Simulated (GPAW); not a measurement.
Crystal: GaF.

```xyz
2
Lattice="0.0000 2.8462 2.8462 2.8462 0.0000 2.8462 2.8462 2.8462 0.0000" Properties=species:S:1:pos:R:3 pbc="T T T"
Ga    1.4231    1.4231    1.4231
F     0.0000    0.0000    0.0000
```

The cell was built by a generator and needn't be a form met in nature.

| Property | Result |
| --- | --- |
| Program | GPAW 26.7.0 |
| Task | relaxation of cell and atoms |
| Functional | revPBE |
| Dispersion | D3 |
| Potentials or basis | the program's PAW data sets (release 1.2.1) made for this functional |
| Cutoff | 800 eV |
| Basis | pw |
| k mesh | 8 × 8 × 8 |
| Occupations | fermi-dirac, width 0.05 eV |
| Spin | no spin polarisation |

At the start: pressure 6.0 GPa; volume 23.06 Å³/atom.

Q: How do energy, volume and symmetry change on relaxing?

A: Over 8 steps the energy falls by 44.1 meV/atom and the volume is 24.92 Å³/atom (+8.1 %); space group F-43m (No. 216, to 0.05 Å).

Step by step:
```csv
step,energy change (eV),largest force (eV/Å),pressure (GPa),volume (Å³)
1,0.0000,0.0000,5.98,46.12
2,-0.0340,0.0000,5.18,46.97
3,-0.0708,0.0000,-2.03,53.92
4,-0.0868,0.0000,-1.33,51.66
5,-0.0669,0.0000,2.93,48.07
6,-0.0896,0.0000,-0.56,50.46
7,-0.0890,0.0000,-0.19,50.05
8,-0.0883,0.0000,0.02,49.85
```

Final structure:
```yaml
crystal:
  lattice:
    - [0.00000, 2.92105, 2.92105]
    - [2.92105, 0.00000, 2.92105]
    - [2.92105, 2.92105, 0.00000]
  atoms:
    - { symbol: Ga, position: [0.25000, 0.25000, 0.25000] }
    - { symbol: F, position: [0.00000, 0.00000, 0.00000] }
```

Caveat: the data sets keep Ga 3d, Li 1s and Be 1s frozen, and some such compounds lay over 1.5 % in volume off other programs; the real-space grid changes only in steps as the cell moves.

Time and hardware: the revPBE+D3 cell relaxation behind this (2 atoms in its input) needed 1.8 min (wall time) on one thread of Arm Neoverse V2. The host was shared with other jobs.
